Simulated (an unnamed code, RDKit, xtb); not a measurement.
# Isomers of C4H7F3OSi, a sample narrowed down

A sample of isomers of C4H7F3OSi is drawn. Aim: find which of them has the lowest free energy at 298.15 K, then its properties. The sample is small against all isomers, and the most stable one of this formula need not be in it.

The funnel: GFN2-xTB relaxations, single points with a density functional, relaxations at PBE0-D3(BJ)/def2-SVP, harmonic vibrations (at GFN2-xTB), and a last energy at a higher level. All values are calculated.

**1. Possible bonding patterns**

Isomers were taken from a list of plausible structures; this is a sample, not all of them. That gives 14 candidates.

```
label                     SMILES     spin
 c023      O[SiH2]/C=C\CC(F)(F)F  singlet
 c220        C=C[SiH2]OCC(F)(F)F  singlet
 c231     C=CCO[C@H](F)[SiH](F)F  singlet
 c404  O=CC[C@H]([SiH3])C(F)(F)F  singlet
 c429  FC(F)[C@@H]1CC[Si@H](F)O1  singlet
 c465    C=C[C@](F)(OC)[SiH](F)F  singlet
 c513      C[SiH2]CC(=O)C(F)(F)F  singlet
 c563      FC(F)(F)[Si@@H]1CCCO1  singlet
 c686    C/C(F)=C(/O[SiH3])C(F)F  singlet
 c860      F/C(=C\OC(F)F)C[SiH3]  singlet
 c879       FC(F)(F)OC1C[SiH2]C1  singlet
 c928      C[SiH2]O/C=C(\F)C(F)F  singlet
 c956        C=COC[SiH2]C(F)(F)F  singlet
 c958        C=CCO[SiH2]C(F)(F)F  singlet
```

Candidates are built by distance geometry, with a force field where one applies, in up to four conformers (letters a to d).

**2. Search with GFN2-xTB**

All 44 starts are relaxed the same way. One of them, c958c (taken from a list of plausible isomers, embedded by distance geometry and MMFF94), in full:

The input, start.xyz:

```xyz
16
c958c
C     -0.930801     0.003121    -3.305260
C     -0.954588    -1.040472    -2.435180
C      0.183021    -1.341956    -1.480270
C      0.051114    -1.480339     2.785723
F     -0.466310    -0.246989     3.083698
F     -0.937045    -2.395108     3.004735
F      1.002390    -1.722101     3.718327
O     -0.312275    -1.226560    -0.149491
Si     0.750013    -1.565125     1.091471
H     -0.125197     0.643489    -3.464212
H     -1.832742     0.172473    -3.937679
H     -1.830124    -1.621380    -2.315595
H      1.012329    -0.561355    -1.635110
H      0.536606    -2.281253    -1.746846
H      1.863910    -0.599953     0.880446
H      1.328948    -2.883448     0.825792
```

Started as:

```sh
xtb start.xyz --gfn 2 --opt
```

Log (excerpt; [...] marks lines left out):

```text
* xtb version 6.7.1
[...]
          :  # basis functions                  49          :
[...]
          :  # electrons                        54          :
[...]
          :  Hamiltonian                  GFN2-xTB          :
[...]
          :  net charge                          0          :
          :  unpaired electrons                  0          :
[...]
   *** convergence criteria satisfied after 14 iterations ***
[...]
   *** GEOMETRY OPTIMIZATION CONVERGED AFTER 16 ITERATIONS ***
[...]
   *** convergence criteria satisfied after 3 iterations ***
[...]
         ::                     SUMMARY                     ::
         :::::::::::::::::::::::::::::::::::::::::::::::::::::
         :: total energy             -32.147457796972 Eh    ::
         :: gradient norm              0.000484292072 Eh/a0 ::
         :: HOMO-LUMO gap              5.253845284110 eV    ::
         ::.................................................::
         :: SCC energy               -32.386296318340 Eh    ::
         :: -> isotropic ES            0.069820917874 Eh    ::
         :: -> anisotropic ES          0.000668177156 Eh    ::
         :: -> anisotropic XC         -0.016728895447 Eh    ::
         :: -> dispersion             -0.009878903506 Eh    ::
         :: repulsion energy           0.238838521368 Eh    ::
         :: add. restraining           0.000000000000 Eh    ::
         :: total charge               0.000000000000 e     ::
         :::::::::::::::::::::::::::::::::::::::::::::::::::::
[...]
        27        2.0000           -0.4291000             -11.6764 (HOMO)
        28                         -0.2360247              -6.4226 (LUMO)
[...]
     #   Z          covCN         q      C6AA      α(0)
     1   6          2.837    -0.087    30.183     9.003
     2   6          2.884    -0.033    28.811     8.800
     3   6          3.727     0.077    19.390     6.287
     4   6          3.220     0.350    20.525     7.367
     5   9          0.794    -0.223    11.474     4.001
     6   9          0.794    -0.224    11.482     4.003
     7   9          0.797    -0.240    11.651     4.032
     8   8          1.621    -0.309    19.182     5.911
     9  14          3.542     0.514    98.887    19.166
    10   1          0.926     0.050     2.324     2.384
    11   1          0.926     0.059     2.207     2.323
    12   1          0.926     0.065     2.142     2.289
    13   1          0.924     0.042     2.422     2.434
    14   1          0.924     0.045     2.387     2.416
[...]
     #   Z sym  total        # sym  WBO       # sym  WBO       # sym  WBO
 ---------------------------------------------------------------------------
     1   6      3.988 --     2      1.987    11      0.975    10      0.974
     2   6      3.986 --     1      1.987     3      1.013    12      0.962
     3   6      3.927 --     2      1.013    13      0.972    14      0.960
                             8      0.949
     4   6      3.710 --     5      0.965     6      0.964     7      0.956
                             9      0.725
     5   9      1.065 --     4      0.965
     6   9      1.064 --     4      0.964
     7   9      1.043 --     4      0.956
     8   8      2.382 --     9      1.297     3      0.949
     9  14      3.853 --     8      1.297    15      0.889    16      0.889
                             4      0.725
    10   1      0.998 --     1      0.974
[...]
molecular dipole:
                 x           y           z       tot (Debye)
 q only:        1.059      -0.137      -2.116
   full:        0.952      -0.130      -1.995       5.627
molecular quadrupole (traceless):
[...]
          | TOTAL ENERGY              -32.147457796972 Eh   |
          | GRADIENT NORM               0.000484292072 Eh/α |
          | HOMO-LUMO GAP               5.253845284110 eV   |
           -------------------------------------------------
[...]
```

**3. Distinct minima at GFN2-xTB**

44 of the 44 relaxations converged; 2 ended on a minimum already found. 42 distinct structures remain, the lowest 22 here:

```
label  start               SMILES after     spin  energy (kcal/mol)
c429a  drawn  FC(F)[C@@H]1CC[Si@H](F)O1  singlet                0.0
c429c  drawn  FC(F)[C@@H]1CC[Si@H](F)O1  singlet                1.8
c429b  drawn  FC(F)[C@@H]1CC[Si@H](F)O1  singlet                2.6
c465d  drawn    C=C[C@](F)(OC)[SiH](F)F  singlet               19.8
c465a  drawn    C=C[C@](F)(OC)[SiH](F)F  singlet               19.9
c231b  drawn     C=CCO[C@H](F)[SiH](F)F  singlet               20.8
c465c  drawn    C=C[C@](F)(OC)[SiH](F)F  singlet               21.2
c231d  drawn     C=CCO[C@H](F)[SiH](F)F  singlet               21.4
c231c  drawn     C=CCO[C@H](F)[SiH](F)F  singlet               21.9
c231a  drawn     C=CCO[C@H](F)[SiH](F)F  singlet               21.9
c465b  drawn    C=C[C@](F)(OC)[SiH](F)F  singlet               22.7
c563a  drawn      FC(F)(F)[Si@@H]1CCCO1  singlet               44.3
c563b  drawn      FC(F)(F)[Si@@H]1CCCO1  singlet               44.6
c686a  drawn    C/C(F)=C(/O[SiH3])C(F)F  singlet               46.7
c686c  drawn    C/C(F)=C(/O[SiH3])C(F)F  singlet               49.7
c686b  drawn    C/C(F)=C(/O[SiH3])C(F)F  singlet               51.4
c023a  drawn      O[SiH2]/C=C\CC(F)(F)F  singlet               52.9
c023b  drawn      O[SiH2]/C=C\CC(F)(F)F  singlet               54.4
c928a  drawn      C[SiH2]O/C=C(\F)C(F)F  singlet               61.6
c928c  drawn      C[SiH2]O/C=C(\F)C(F)F  singlet               62.1
c928b  drawn      C[SiH2]O/C=C(\F)C(F)F  singlet               62.1
c958c  drawn        C=CCO[SiH2]C(F)(F)F  singlet               62.5
```

**4. Second filter: single points**

A choice of the minima (the low ones first, few conformers of a pattern, up to a cap) and the lowest that fell apart get a single point at r2SCAN-D4/def2-SVP on the tight-binding geometry, and one at HF/STO-3G for comparison. The lowest singlets are also tried as triplets at the same geometry (label ending in t). Within 30 kcal/mol but not screened, among others: c429b, c465c, c231c, c231a, c465b. The first, c429a:

The input, input.yaml:

```yaml
crystal:
  periodic: [false, false, false]
  atoms:
    - {symbol: C, position_ang: [1.490005, -0.030129, 0.413590]}
    - {symbol: C, position_ang: [0.468686, 1.070765, 0.133085]}
    - {symbol: C, position_ang: [-0.510347, 1.244690, 1.304000]}
    - {symbol: C, position_ang: [-1.789926, 1.868729, 0.736467]}
    - {symbol: F, position_ang: [2.017486, 0.109722, 1.654786]}
    - {symbol: F, position_ang: [2.531805, 0.037938, -0.443275]}
    - {symbol: F, position_ang: [-2.713544, -0.118087, -1.230977]}
    - {symbol: O, position_ang: [-0.246185, 0.709129, -1.020824]}
    - {symbol: Si, position_ang: [-1.803175, 1.191260, -1.039323]}
    - {symbol: H, position_ang: [1.045879, -1.033020, 0.333848]}
    - {symbol: H, position_ang: [1.010818, 2.003872, -0.067535]}
    - {symbol: H, position_ang: [-0.059705, 1.843949, 2.093490]}
    - {symbol: H, position_ang: [-0.735637, 0.255812, 1.708117]}
    - {symbol: H, position_ang: [-2.652695, 1.606961, 1.343230]}
    - {symbol: H, position_ang: [-1.711607, 2.955168, 0.740356]}
    - {symbol: H, position_ang: [-2.075032, 2.067101, -2.152698]}
basis:
  gaussian:
    orbitals: def2-SVP
hamiltonian:
  xc: r2scan
  dispersion: d4
scf:
  lower_state_search: off
```

Started as:

```sh
dft run input.yaml --threads 4 --pin off --max-ram 7830MiB --events-out events.jsonl --progress --plain --runs-dir runs
```

Log (excerpt; [...] marks lines left out):

```text
Warning: RAYON_NUM_THREADS=4 ignored (pool sized by the plan → 4); use --threads N
Functional definition: r2SCAN
  name "r2SCAN"
[...]
1821 factors; their error is unknown
[...]
mean field -22319.02831123 eV, -820.2091620568 hartree, gradient 3.8e-6 eV, S^2 0.000000; 0 other end points of the search recorded, 0 dependent functions left out
reference -22319.02832156 eV, -820.2091624365 hartree; 40, 40 occupied and 125, 125 virtual orbitals, 1821 factors
Total energy: -22319.13498783 eV, -820.2130823499 hartree
Checks for a lower state left out: stability, starts, cluster_reference, orbital_swaps, neighbouring_geometries, increment
```

Run time: 2.7 s. Hardware: 4 threads of Arm Neoverse V1, shared host; peak memory 0.23 GiB.

Relative energies in kcal/mol, each column from its lowest structure that stays in one piece:

```csv
label,SMILES,spin,GFN2-xTB,HF/STO-3G,r2SCAN-D4/def2-SVP
c429c,FC(F)[C@@H]1CC[Si@H](F)O1,singlet,1.8,0.7,0.0
c429a,FC(F)[C@@H]1CC[Si@H](F)O1,singlet,0.0,0.0,0.1
c465a,C=C[C@](F)(OC)[SiH](F)F,singlet,19.9,52.8,18.5
c465d,C=C[C@](F)(OC)[SiH](F)F,singlet,19.8,54.0,19.3
c231b,C=CCO[C@H](F)[SiH](F)F,singlet,20.8,54.0,21.9
c231d,C=CCO[C@H](F)[SiH](F)F,singlet,21.4,55.7,22.6
c465at,C=C[C@](F)(OC)[SiH](F)F,triplet,–,–,113.1
c429ct,FC(F)[C@@H]1CC[Si@H](F)O1,triplet,–,–,173.0
```

**5. Refinement at PBE0-D3(BJ)/def2-SVP**

3 candidates are relaxed at PBE0-D3(BJ)/def2-SVP (chosen among the lowest in one piece, one conformer a pattern). The first, c429c:

The input, input.yaml:

```yaml
crystal:
  periodic: [false, false, false]
  atoms:
    - symbol: C
      position_ang: [-1.771884, -0.589087, 1.386435]
    - symbol: C
      position_ang: [-0.433116, -0.820989, 0.672463]
    - symbol: C
      position_ang: [0.738800, -0.237776, 1.483440]
    - symbol: C
      position_ang: [0.904894, 1.230257, 1.078184]
    - symbol: F
      position_ang: [-2.794083, -1.121388, 0.681270]
    - symbol: F
      position_ang: [-2.040421, 0.726947, 1.523448]
    - symbol: F
      position_ang: [-0.755818, 2.371098, -1.053395]
    - symbol: O
      position_ang: [-0.460019, -0.234117, -0.597022]
    - symbol: Si
      position_ang: [0.294964, 1.206555, -0.719603]
    - symbol: H
      position_ang: [-1.786939, -1.044316, 2.390217]
    - symbol: H
      position_ang: [-0.336270, -1.905626, 0.539424]
    - symbol: H
      position_ang: [1.638879, -0.789891, 1.210988]
    - symbol: H
      position_ang: [0.568121, -0.362460, 2.552703]
    - symbol: H
      position_ang: [1.930505, 1.555324, 1.225631]
    - symbol: H
      position_ang: [0.269030, 1.871353, 1.688576]
    - symbol: H
      position_ang: [1.223235, 1.152409, -1.824106]
basis:
  gaussian:
    orbitals: def2-SVP
hamiltonian:
  xc: pbe0
  dispersion: d3bj
scf:
  lower_state_search: off
relax:
  f_tol: 0.006
```

Started as:

```sh
dft run input.yaml --threads 4 --pin off --max-ram 7830MiB --events-out events.jsonl --progress --plain --runs-dir runs
```

Log:

```text
Warning: RAYON_NUM_THREADS=4 ignored (pool sized by the plan → 4); use --threads N
The last accepted step is kept in runs//last_step.txt (removed where the run ends without a failure and the disk answers)
Functional definition: PBE0
  name "PBE0"
  parameter a = 0.25
  parameter kappa = 0.804
  parameter beta = 0.06672455060314922
  exchange = (1 - a)*pbe_x(kappa = kappa, mu = beta*pi^2/3) + a*exact_x
  correlation = pbe_c(beta = beta)
these checks for a lower state are left out or cut short: stability, starts, cluster_reference, orbital_swaps, neighbouring_geometries, increment
1775 factors; integrals over basis functions are off by at most 4.2e-4 eV
mean field evaluation 1: about -22300.8715 eV, gradient 6.2e1 eV
mean field evaluation 2: about -22296.9282 eV, gradient 7.7e1 eV
mean field evaluation 4: about -22308.4821 eV, gradient 3.5e0 eV
mean field evaluation 8: about -22308.5547 eV, gradient 1.9e-1 eV
mean field evaluation 16: about -22308.5547 eV, gradient 1.9e-5 eV
mean field -22308.55471230 eV, -819.8242643956 hartree, gradient 5.0e-6 eV, S^2 0.000000; 0 other end points of the search recorded, 0 dependent functions left out
the calculation of the forces begins
reference -22308.55473991 eV, -819.8242654101 hartree; 40, 40 occupied and 125, 125 virtual orbitals, 1775 factors
relax step   1: F+E_penalty+E_count = -22308.91777432 eV  Δ(F+E_penalty+E_count) = +0.000e0 eV  max|allowed force component| = 1.104e0 eV/Å  Δτ_max = 0.0000 Å  (16 SCF iters, accepted)
these checks for a lower state are left out or cut short: stability, starts, cluster_reference, orbital_swaps, neighbouring_geometries, increment
1775 factors; integrals over basis functions are off by at most 4.3e-4 eV
mean field -22308.63708857 eV, -819.8272916674 hartree, gradient 1.3e-6 eV, S^2 0.000000; 0 other end points of the search recorded, 0 dependent functions left out
the calculation of the forces begins
reference -22308.63711622 eV, -819.8272926836 hartree; 40, 40 occupied and 125, 125 virtual orbitals, 1775 factors
relax step   2: F+E_penalty+E_count = -22308.99966235 eV  Δ(F+E_penalty+E_count) = -8.189e-2 eV  max|allowed force component| = 6.273e-1 eV/Å  Δτ_max = 0.0527 Å  (20 SCF iters, accepted)
these checks for a lower state are left out or cut short: stability, starts, cluster_reference, orbital_swaps, neighbouring_geometries, increment
1775 factors; integrals over basis functions are off by at most 4.3e-4 eV
mean field evaluation 32: about -22308.6548 eV, gradient 1.4e-6 eV
mean field -22308.65483176 eV, -819.8279437177 hartree, gradient 1.4e-6 eV, S^2 0.000000; 0 other end points of the search recorded, 0 dependent functions left out
the calculation of the forces begins
reference -22308.65485938 eV, -819.8279447327 hartree; 40, 40 occupied and 125, 125 virtual orbitals, 1775 factors
relax step   3: F+E_penalty+E_count = -22309.01782441 eV  Δ(F+E_penalty+E_count) = -1.816e-2 eV  max|allowed force component| = 1.918e-1 eV/Å  Δτ_max = 0.0352 Å  (20 SCF iters, accepted)
[... 5 lines left out ...]
relax step   4: F+E_penalty+E_count = -22309.02048910 eV  Δ(F+E_penalty+E_count) = -2.665e-3 eV  max|allowed force component| = 4.546e-2 eV/Å  Δτ_max = 0.0189 Å  (21 SCF iters, accepted)
[... 5 lines left out ...]
relax step   5: F+E_penalty+E_count = -22309.02125180 eV  Δ(F+E_penalty+E_count) = -7.627e-4 eV  max|allowed force component| = 4.102e-2 eV/Å  Δτ_max = 0.0359 Å  (21 SCF iters, accepted)
[... 5 lines left out ...]
relax step   6: F+E_penalty+E_count = -22309.02161101 eV  Δ(F+E_penalty+E_count) = -3.592e-4 eV  max|allowed force component| = 1.316e-2 eV/Å  Δτ_max = 0.0098 Å  (14 SCF iters, accepted)
[... 5 lines left out ...]
relax step   7: F+E_penalty+E_count = -22309.02167314 eV  Δ(F+E_penalty+E_count) = -6.213e-5 eV  max|allowed force component| = 1.206e-2 eV/Å  Δτ_max = 0.0106 Å  (13 SCF iters, accepted)
these checks for a lower state are left out or cut short: stability, starts, cluster_reference, orbital_swaps, neighbouring_geometries, increment
1775 factors; integrals over basis functions are off by at most 4.4e-4 eV
mean field evaluation 64: about -22308.6577 eV, gradient 1.6e-6 eV
mean field -22308.65773765 eV, -819.8280505075 hartree, gradient 1.5e-6 eV, S^2 0.000000; 0 other end points of the search recorded, 0 dependent functions left out
the calculation of the forces begins
reference -22308.65776528 eV, -819.8280515227 hartree; 40, 40 occupied and 125, 125 virtual orbitals, 1775 factors
relax step   8: F+E_penalty+E_count = -22309.02169424 eV  Δ(F+E_penalty+E_count) = -2.110e-5 eV  max|allowed force component| = 3.712e-3 eV/Å  Δτ_max = 0.0031 Å  (13 SCF iters, accepted)
Total energy: -22309.02172187 eV, -819.8414266807 hartree
Atom 0 at    -1.781804    -0.582278     1.356772 Å, force    -0.002803    -0.000567    -0.000211 eV/Å
Atom 1 at    -0.441563    -0.849855     0.694660 Å, force     0.002148     0.000977    -0.000742 eV/Å
Atom 2 at     0.734616    -0.247715     1.486890 Å, force     0.000427    -0.000628     0.002764 eV/Å
Atom 3 at     0.919937     1.221926     1.070158 Å, force     0.000227    -0.000432     0.000112 eV/Å
Atom 4 at    -2.781861    -1.105769     0.628192 Å, force     0.000543     0.000459     0.000376 eV/Å
Atom 5 at    -1.993094     0.754669     1.450582 Å, force    -0.000870     0.001205     0.000800 eV/Å
Atom 6 at    -0.825228     2.359754    -0.966523 Å, force    -0.000088    -0.000437     0.000510 eV/Å
Atom 7 at    -0.433091    -0.316906    -0.608891 Å, force    -0.001809     0.000249    -0.003712 eV/Å
Atom 8 at     0.267858     1.199462    -0.685047 Å, force     0.000128    -0.000693    -0.000336 eV/Å
Atom 9 at    -1.825001    -1.007582     2.376394 Å, force     0.000824     0.000637    -0.000345 eV/Å
Atom 10 at    -0.343662    -1.946380     0.625253 Å, force     0.000614    -0.000958     0.000443 eV/Å
Atom 11 at     1.637939    -0.820423     1.225695 Å, force     0.001047    -0.000189     0.000440 eV/Å
Atom 12 at     0.589554    -0.367650     2.572754 Å, force     0.000354     0.000359    -0.001285 eV/Å
Atom 13 at     1.962829     1.554394     1.170497 Å, force     0.000431    -0.000046     0.000276 eV/Å
Atom 14 at     0.290873     1.900570     1.666366 Å, force    -0.000882     0.000340     0.000582 eV/Å
Atom 15 at     1.211577     1.262074    -1.825099 Å, force    -0.000291    -0.000275     0.000329 eV/Å
Dipole moment:     0.622625    -0.273850     0.524146 e Å
Checks for a lower state left out: stability, starts, cluster_reference, orbital_swaps, neighbouring_geometries, increment
```

Run time: 27 s. Hardware: 4 threads of Arm Neoverse V1, shared host; peak memory 0.48 GiB.

Energy change by step (eV): 0.0000, -0.0819, -0.1000, -0.1027, -0.1035, -0.1038, -0.1039, -0.1039.

After the run. Bond lengths: C1–C2 1.519 Å, C2–C3 1.541 Å, C3–C4 1.539 Å, C1–F5 1.343 Å, C1–F6 1.357 Å, C2–O8 1.408 Å, C4–Si9 1.873 Å, F7–Si9 1.619 Å, O8–Si9 1.672 Å, C1–H10 1.106 Å, C2–H11 1.103 Å, C3–H12 1.101 Å, C3–H13 1.102 Å, C4–H14 1.099 Å, C4–H15 1.101 Å, Si9–H16 1.481 Å. Some angles: C1–C2–C3 112.4°, C1–C2–O8 110.0°, C3–C2–O8 108.9°, C2–C1–F5 110.6°, C2–C1–F6 110.0°, F5–C1–F6 107.8°, C2–C3–C4 109.0°, C3–C4–Si9 101.6°, C2–O8–Si9 112.8°, C4–Si9–F7 112.9°.

**6. After refinement**

| label | spin | r2SCAN-D4/def2-SVP (kcal/mol) | PBE0-D3(BJ)/def2-SVP, relaxed (kcal/mol) | time |
| --- | --- | --- | --- | --- |
| c429c | singlet | 0.0 | 0.0 | 27 s |
| c465a | singlet | 18.5 | 21.5 | 42 s |
| c231b | singlet | 21.9 | 24.1 | 40 s |

c429c: Bond lengths: C1–C2 1.519 Å, C2–C3 1.541 Å, C3–C4 1.539 Å, C1–F5 1.343 Å, C1–F6 1.357 Å, C2–O8 1.408 Å, C4–Si9 1.873 Å, F7–Si9 1.619 Å, O8–Si9 1.672 Å, C1–H10 1.106 Å, C2–H11 1.103 Å, C3–H12 1.101 Å, C3–H13 1.102 Å, C4–H14 1.099 Å, C4–H15 1.101 Å, Si9–H16 1.481 Å. Some angles: C1–C2–C3 112.4°, C1–C2–O8 110.0°, C3–C2–O8 108.9°, C2–C1–F5 110.6°, C2–C1–F6 110.0°, F5–C1–F6 107.8°, C2–C3–C4 109.0°, C3–C4–Si9 101.6°, C2–O8–Si9 112.8°, C4–Si9–F7 112.9°.

c465a: Bond lengths: C1–C2 1.332 Å, C2–C3 1.497 Å, C3–F5 1.393 Å, C3–O8 1.378 Å, C4–O8 1.414 Å, C3–Si9 1.903 Å, F6–Si9 1.612 Å, F7–Si9 1.614 Å, C1–H10 1.093 Å, C1–H11 1.093 Å, C2–H12 1.096 Å, C4–H13 1.097 Å, C4–H14 1.101 Å, C4–H15 1.103 Å, Si9–H16 1.476 Å. Some angles: C1–C2–C3 124.2°, C2–C3–F5 109.4°, C2–C3–O8 114.2°, C2–C3–Si9 113.0°, F5–C3–O8 109.9°, F5–C3–Si9 106.6°, O8–C3–Si9 103.4°, C3–O8–C4 116.3°, C3–Si9–F6 109.1°, C3–Si9–F7 108.0°.

c231b: Bond lengths: C1–C2 1.333 Å, C2–C3 1.494 Å, C4–F5 1.388 Å, C3–O8 1.426 Å, C4–O8 1.370 Å, C4–Si9 1.890 Å, F6–Si9 1.613 Å, F7–Si9 1.613 Å, C1–H10 1.095 Å, C1–H11 1.093 Å, C2–H12 1.097 Å, C3–H13 1.103 Å, C3–H14 1.100 Å, C4–H15 1.109 Å, Si9–H16 1.476 Å. Some angles: C1–C2–C3 124.2°, C2–C3–O8 111.9°, F5–C4–O8 110.7°, F5–C4–Si9 108.9°, O8–C4–Si9 105.4°, C3–O8–C4 115.4°, C4–Si9–F6 108.0°, C4–Si9–F7 109.0°, F6–Si9–F7 106.8°, C1–C2–H12 120.1°.

[end of part 1 of 2]
